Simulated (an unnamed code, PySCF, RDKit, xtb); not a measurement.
# CH5MgNO: ranking a sample of isomers, part 3 of 3

Which of a sample of isomers of CH5MgNO is the most stable in the gas at 298.15 K, and what are its properties? The sample is small against all isomers, and the most stable one of this formula need not be in it. One structure proposed beforehand is put among the starts (marked given), to see whether the search confirms or beats it.

xtb, the unnamed code and PySCF; isolated molecules.

**14. Frequencies after a tight-binding relaxation (GFN2-xTB)**

start.xyz

```xyz
9
c471
C      0.588000     1.651764    -1.284509
Mg    -0.170335    -0.726845     0.626457
N     -0.626481    -2.152490     1.773611
O      0.258901     0.613937    -0.452852
H      1.631230     1.998001    -1.133710
H     -0.062829     2.537303    -1.131704
H      0.499575     1.377323    -2.355859
H     -1.235076    -2.935162     1.553219
H     -0.310119    -2.284430     2.729655
```

Launch:

```console
$ xtb start.xyz --gfn 2 --ohess tight
```

Standard output (excerpt; [...] marks lines left out):

```text
[...]
         ::                     SUMMARY                     ::
         :::::::::::::::::::::::::::::::::::::::::::::::::::::
         :: total energy             -12.201026637276 Eh    ::
         :: gradient norm              0.000137674210 Eh/a0 ::
         :: HOMO-LUMO gap              1.998939749681 eV    ::
         ::.................................................::
         :: SCC energy               -12.309119846138 Eh    ::
         :: -> isotropic ES            0.113535067592 Eh    ::
         :: -> anisotropic ES          0.006687657850 Eh    ::
         :: -> anisotropic XC          0.002734897805 Eh    ::
         :: -> dispersion             -0.003226398556 Eh    ::
         :: repulsion energy           0.108093208862 Eh    ::
         :: add. restraining           0.000000000000 Eh    ::
         :: total charge              -0.000000000000 e     ::
         :::::::::::::::::::::::::::::::::::::::::::::::::::::
[...]
          | TOTAL ENERGY              -12.201026637253 Eh   |
          | TOTAL ENTHALPY            -12.130286261329 Eh   |
          | TOTAL FREE ENERGY         -12.170137692268 Eh   |
          | GRADIENT NORM               0.000137516802 Eh/α |
[...]
```

**15. Electronic excitations (TD-CAM-B3LYP/def2-SVPD)**

An in-house driver calls PySCF's response routines at TD-CAM-B3LYP/def2-SVPD; it has no typed input.

Standard output:

```text
coarse grid: 7960 points
cycle   1  E = -370.7457447032  dE =  1.852e-01  |g| = 8.965e-01  |ddm| = 4.065e+00
cycle   2  E = -370.5277059286  dE =  2.180e-01  |g| = 1.396e+00  |ddm| = 1.667e+00
cycle   3  E = -370.9144681562  dE = -3.868e-01  |g| = 8.503e-02  |ddm| = 9.365e-01
cycle   4  E = -370.9152726074  dE = -8.045e-04  |g| = 6.419e-02  |ddm| = 1.558e-01
cycle   5  E = -370.9161686650  dE = -8.961e-04  |g| = 6.292e-03  |ddm| = 5.604e-02
cycle   6  E = -370.9161824136  dE = -1.375e-05  |g| = 2.151e-03  |ddm| = 1.456e-02
cycle   7  E = -370.9161842254  dE = -1.812e-06  |g| = 7.408e-04  |ddm| = 5.511e-03
final grid: 71800 points
cycle   8  E = -370.9624606434  dE = -1.587e-05  |g| = 3.074e-03  |ddm| = 3.962e-02
cycle   9  E = -370.9624594811  dE =  1.162e-06  |g| = 3.959e-03  |ddm| = 7.028e-03
cycle  10  E = -370.9624628576  dE = -3.376e-06  |g| = 1.702e-04  |ddm| = 3.480e-03
cycle  11  E = -370.9624628650  dE = -7.437e-09  |g| = 1.216e-04  |ddm| = 4.018e-04
cycle  12  E = -370.9624628689  dE = -3.850e-09  |g| = 1.849e-05  |ddm| = 1.576e-04
cycle  13  E = -370.9624628690  dE = -8.691e-11  |g| = 1.269e-05  |ddm| = 3.527e-05
converged SCF energy = -370.9624628690

Static polarisability (au): isotropic 48.356, principal 41.215 45.120 58.733

Singlet excitations
state   eV       nm        f      main configurations
  1   4.2707    290.3   0.04716   H->L 0.96
  2   5.1473    240.9   0.02038   H-1->L 0.90
  3   5.1676    239.9   0.03532   H-2->L 0.90
  4   5.5468    223.5   0.00001   H->L+1 0.86, H->L+5 0.12
  5   6.0954    203.4   0.00777   H->L+3 0.79, H->L+4 0.13
  6   6.2919    197.1   0.02246   H->L+2 0.86
  7   6.3579    195.0   0.00063   H-2->L+1 0.87, H-2->L+5 0.10
  8   6.4830    191.2   0.03170   H-1->L+1 0.68, H-2->L+2 0.15

Triplet excitations (Tamm-Dancoff, eV): 3.9220 4.9184 4.9198
```

The roots found:

```tsv
excited state	energy (eV)	strength
1	4.271	0.0472
2	5.147	0.0204
3	5.168	0.0353
4	5.547	0.0000
5	6.095	0.0078
6	6.292	0.0225
7	6.358	0.0006
8	6.483	0.0317
```

**16. NMR shieldings (GIAO PBE0/pcSseg-1)**

An in-house driver calls PySCF's response routines at GIAO PBE0/pcSseg-1; it has no typed input.

Standard output:

```text
coarse grid: 7960 points
cycle   1  E = -370.6520411610  dE =  2.314e-01  |g| = 9.713e-01  |ddm| = 2.712e+00
cycle   2  E = -370.2900345654  dE =  3.620e-01  |g| = 1.646e+00  |ddm| = 1.767e+00
cycle   3  E = -370.8359439527  dE = -5.459e-01  |g| = 1.237e-01  |ddm| = 1.223e+00
cycle   4  E = -370.8374558600  dE = -1.512e-03  |g| = 8.687e-02  |ddm| = 1.202e-01
cycle   5  E = -370.8389585656  dE = -1.503e-03  |g| = 6.133e-03  |ddm| = 5.414e-02
cycle   6  E = -370.8389658313  dE = -7.266e-06  |g| = 9.348e-04  |ddm| = 4.933e-03
final grid: 71800 points
cycle   7  E = -370.8697538689  dE = -9.769e-06  |g| = 1.056e-02  |ddm| = 1.277e-02
cycle   8  E = -370.8697285004  dE =  2.537e-05  |g| = 1.564e-02  |ddm| = 1.407e-02
cycle   9  E = -370.8697745684  dE = -4.607e-05  |g| = 1.066e-03  |ddm| = 8.944e-03
cycle  10  E = -370.8697747994  dE = -2.310e-07  |g| = 1.919e-04  |ddm| = 8.377e-04
cycle  11  E = -370.8697748065  dE = -7.147e-09  |g| = 6.833e-05  |ddm| = 1.572e-04
cycle  12  E = -370.8697748073  dE = -7.395e-10  |g| = 2.793e-05  |ddm| = 5.129e-05
converged SCF energy = -370.8697748073

GIAO shielding tensors (ppm)
atom      isotropic    diamagn.    paramagn.     s11        s22        s33       span
  0 C      128.580     236.109    -107.529    101.324    101.487    182.930     81.606
  1 Mg     513.590     710.718    -197.128    418.484    433.743    688.544    270.059
  2 N      313.321     317.849      -4.528    265.002    306.438    368.523    103.521
  3 O      380.202     407.870     -27.669    353.135    386.838    400.632     47.497
  4 H       27.261      27.451      -0.190     22.989     24.770     34.025     11.036
  5 H       27.247      27.516      -0.269     22.874     24.851     34.016     11.142
  6 H       27.264      27.530      -0.266     23.017     24.748     34.027     11.010
  7 H       33.390      30.965       2.425     25.386     27.785     46.998     21.612
  8 H       33.390      30.942       2.448     25.387     27.785     46.999     21.612
```

Isotropic shieldings (absolute, not shifts):

```tsv
atoms	shielding (ppm)
C1	128.6
Mg2	513.6
N3	313.3
O4	380.2
H5	27.26
H6	27.25
H7	27.26
H8	33.39
H9	33.39
```

**17. The cation at the same geometry (PBE0/def2-TZVPD)**

input.yaml

```yaml
crystal:
  periodic: [false, false, false]
  atoms:
    - {symbol: C, position_ang: [0.588000, 1.651764, -1.284509]}
    - {symbol: Mg, position_ang: [-0.170335, -0.726845, 0.626457]}
    - {symbol: N, position_ang: [-0.626481, -2.152490, 1.773611]}
    - {symbol: O, position_ang: [0.258901, 0.613937, -0.452852]}
    - {symbol: H, position_ang: [1.631230, 1.998001, -1.133710]}
    - {symbol: H, position_ang: [-0.062829, 2.537303, -1.131704]}
    - {symbol: H, position_ang: [0.499575, 1.377323, -2.355859]}
    - {symbol: H, position_ang: [-1.235076, -2.935162, 1.553219]}
    - {symbol: H, position_ang: [-0.310119, -2.284430, 2.729655]}
basis:
  gaussian:
    orbitals: def2-TZVPD
total_charge: 1
magnetization:
  spin_polarized: true
  initial_magnetization: 1
hamiltonian:
  xc: pbe0
```

Launch:

```console
$ dft run input.yaml --threads 2 --pin off --max-ram 5220MiB --events-out events.jsonl --progress --plain --runs-dir runs
```

Standard output (excerpt; [...] marks lines left out):

```text
Warning: RAYON_NUM_THREADS=2 ignored (pool sized by the plan → 2); use --threads N
[... 2 set-up lines as earlier in the session ...]
[...]
1100 factors; their error is unknown
[...]
mean field -10086.51582435 eV, -370.6726196590 hartree, gradient 4.0e-6 eV, S^2 0.764396; 3 other end points of the search recorded, 0 dependent functions left out
reference -10086.51586880 eV, -370.6726212922 hartree; 19, 18 occupied and 175, 176 virtual orbitals, 1100 factors
Total energy: -10086.51586880 eV, -370.6726212922 hartree
```

Wall time 12 s (2 threads of Intel Xeon 6975P-C (Granite Rapids), shared host); peak memory 0.68 GiB.

Difference from the parent: 8.49 eV.

**18. The anion at the same geometry (PBE0/def2-TZVPD)**

Edit input.yaml of step 17 so:

```diff
@@ -15,3 +15,3 @@
     orbitals: def2-TZVPD
-total_charge: 1
+total_charge: -1
 magnetization:
@@ -21 +21,3 @@
   xc: pbe0
+scf:
+  lower_state_search: off
```

Launch:

```console
$ dft run input.yaml --threads 2 --pin off --max-ram 5220MiB --events-out events.jsonl --progress --plain --runs-dir runs
```

Standard output (excerpt; [...] marks lines left out):

```text
Warning: RAYON_NUM_THREADS=2 ignored (pool sized by the plan → 2); use --threads N
[... 2 set-up lines as earlier in the session ...]
[...]
1100 factors; their error is unknown
[...]
mean field -10094.86174318 eV, -370.9793265189 hartree, gradient 6.5e-6 eV, S^2 0.751623; 0 other end points of the search recorded, 0 dependent functions left out
reference -10094.86178716 eV, -370.9793281351 hartree; 20, 19 occupied and 174, 175 virtual orbitals, 1100 factors
Total energy: -10094.86178716 eV, -370.9793281351 hartree
Checks for a lower state left out: stability, starts, cluster_reference, orbital_swaps, neighbouring_geometries, increment
```

Wall time 2.2 s (2 threads of Intel Xeon 6975P-C (Granite Rapids), shared host).

Parent less the species with the added electron: -0.14 eV. The extra electron isn't bound at this geometry, so the number measures the basis, not the molecule.

**19. The triplet at the same geometry (PBE0/def2-TZVPD)**

Edit input.yaml of step 18 so:

```diff
@@ -5,3 +5,3 @@
     - {symbol: Mg, position_ang: [-0.170335, -0.726845, 0.626457]}
-    - {symbol: N, position_ang: [-0.626481, -2.152490, 1.773611]}
+    - {symbol: "N", position_ang: [-0.626481, -2.152490, 1.773611]}
     - {symbol: O, position_ang: [0.258901, 0.613937, -0.452852]}
@@ -15,9 +15,6 @@
     orbitals: def2-TZVPD
-total_charge: -1
 magnetization:
   spin_polarized: true
-  initial_magnetization: 1
+  initial_magnetization: 2
 hamiltonian:
   xc: pbe0
-scf:
-  lower_state_search: off
```

Launch:

```console
$ dft run input.yaml --threads 2 --pin off --max-ram 5220MiB --events-out events.jsonl --progress --plain --runs-dir runs
```

Standard output (excerpt; [...] marks lines left out):

```text
Warning: RAYON_NUM_THREADS=2 ignored (pool sized by the plan → 2); use --threads N
[... 2 set-up lines as earlier in the session ...]
[...]
1100 factors; their error is unknown
[...]
mean field -10091.20487407 eV, -370.8449390578 hartree, gradient 4.8e-6 eV, S^2 2.005815; 6 other end points of the search recorded, 0 dependent functions left out
reference -10091.20491978 eV, -370.8449407374 hartree; 20, 18 occupied and 174, 176 virtual orbitals, 1100 factors
Total energy: -10091.20491978 eV, -370.8449407374 hartree
```

It took 8.1 s on 2 threads of Intel Xeon 6975P-C (Granite Rapids), shared host; peak memory 0.55 GiB.

It lies 3.80 eV above the singlet.

**20. Stability of the closed-shell solution (PBE0/def2-SVP)**

geometry.xyz

```xyz
9

C      0.588000     1.651764    -1.284509
Mg    -0.170335    -0.726845     0.626457
N     -0.626481    -2.152490     1.773611
O      0.258901     0.613937    -0.452852
H      1.631230     1.998001    -1.133710
H     -0.062829     2.537303    -1.131704
H      0.499575     1.377323    -2.355859
H     -1.235076    -2.935162     1.553219
H     -0.310119    -2.284430     2.729655
```

run.py

```python
# C[O][Mg][NH2]
from pyscf import gto, dft

mol = gto.M(
    atom='geometry.xyz',
    basis='def2-svp',
    verbose=3,
    spin=0,
    max_memory=3720,
)

mf = dft.RKS(mol, xc='pbe0')
mf = mf.density_fit(auxbasis='def2-universal-jkfit')
mf.grids.level = 3
mf.max_cycle = 100
mf.kernel()
if not mf.converged:
    mf = mf.newton().run(mf.mo_coeff, mf.mo_occ)

energy = mf.e_tot
print('E = %.10f Eh' % energy)
mo_i, mo_e, stable_i, stable_e = mf.stability(internal=True, external=True, return_status=True)
print('stable: internal', stable_i, 'external', stable_e)
```

Launch:

```console
$ OMP_NUM_THREADS=2 python run.py
```

Standard output:

```text
converged SCF energy = -370.712478284859
E = -370.7124782849 Eh
<class 'pyscf.df.df_jk.DFRKS'> wavefunction is stable in the internal stability analysis
<class 'pyscf.df.df_jk.DFRKS'> wavefunction is stable in the real -> complex stability analysis
<class 'pyscf.df.df_jk.DFRKS'> wavefunction is stable in the RHF/RKS -> UHF/UKS stability analysis
stable: internal True external True
```

**21. Results**

The summary covers parts 1 to 3.

```
                                                   quantity                                                                  value
                                     lowest structure found                                             C[O][Mg][NH2], singlet, C1
                                              next finalist                      C[O][Mg][NH2], triplet, 67.8 kcal/mol higher in G
                  share at equilibrium, among the finalists                                                                100.0 %
                                                     funnel  8 starts, 3 minima at GFN2-xTB, 4 screening runs, 3 relaxed, 3 ranked
harmonic wavenumbers, lowest and highest (PBE0-D4/def2-SVP)                                                       6i and 3680 cm⁻¹
                        rotational constants, same geometry                                           3.723, 0.06954, 0.06915 cm⁻¹
                            dipole moment (PBE0/def2-TZVPD)                                                                 0.69 D
                              HOMO energy (PBE0/def2-TZVPD)                                                               -6.38 eV
                              LUMO energy (PBE0/def2-TZVPD)                                                               -1.01 eV
                            HOMO–LUMO gap (PBE0/def2-TZVPD)                                                                5.37 eV
                 lowest excitation (TD-CAM-B3LYP/def2-SVPD)                                                    4.27 eV (f = 0.047)
        lowest triplet excitation, same level, Tamm-Dancoff                                                                3.92 eV
                                 vertical ionisation energy                                                                8.49 eV
                                 vertical electron affinity                     -0.14 eV (unbound: the value depends on the basis)
                              vertical triplet less singlet                                                               +3.80 eV
```

What this shows: `C[O][Mg][NH2]` comes out lowest. The margin of 67.8 kcal/mol over the next finalist is beyond the usual error of the last level; it says nothing of structures that weren't ranked. HF/STO-3G, r2SCAN-D4/def2-SVP, PBE0-D4/def2-SVP, HF/def2-SVP and MP2/def2-SVP already put its bonding pattern lowest among the structures in one piece. The structure proposed beforehand is the winner. Lowest found is not proven lowest: the search is finite, and each finalist counts with one conformer. Only 1 drawn pattern was tried, so whole families of isomers are missing, and the result ranks this sample alone. Bonds to the alkali or alkaline-earth atom are largely ionic, and its place along soft bends is ill-defined.
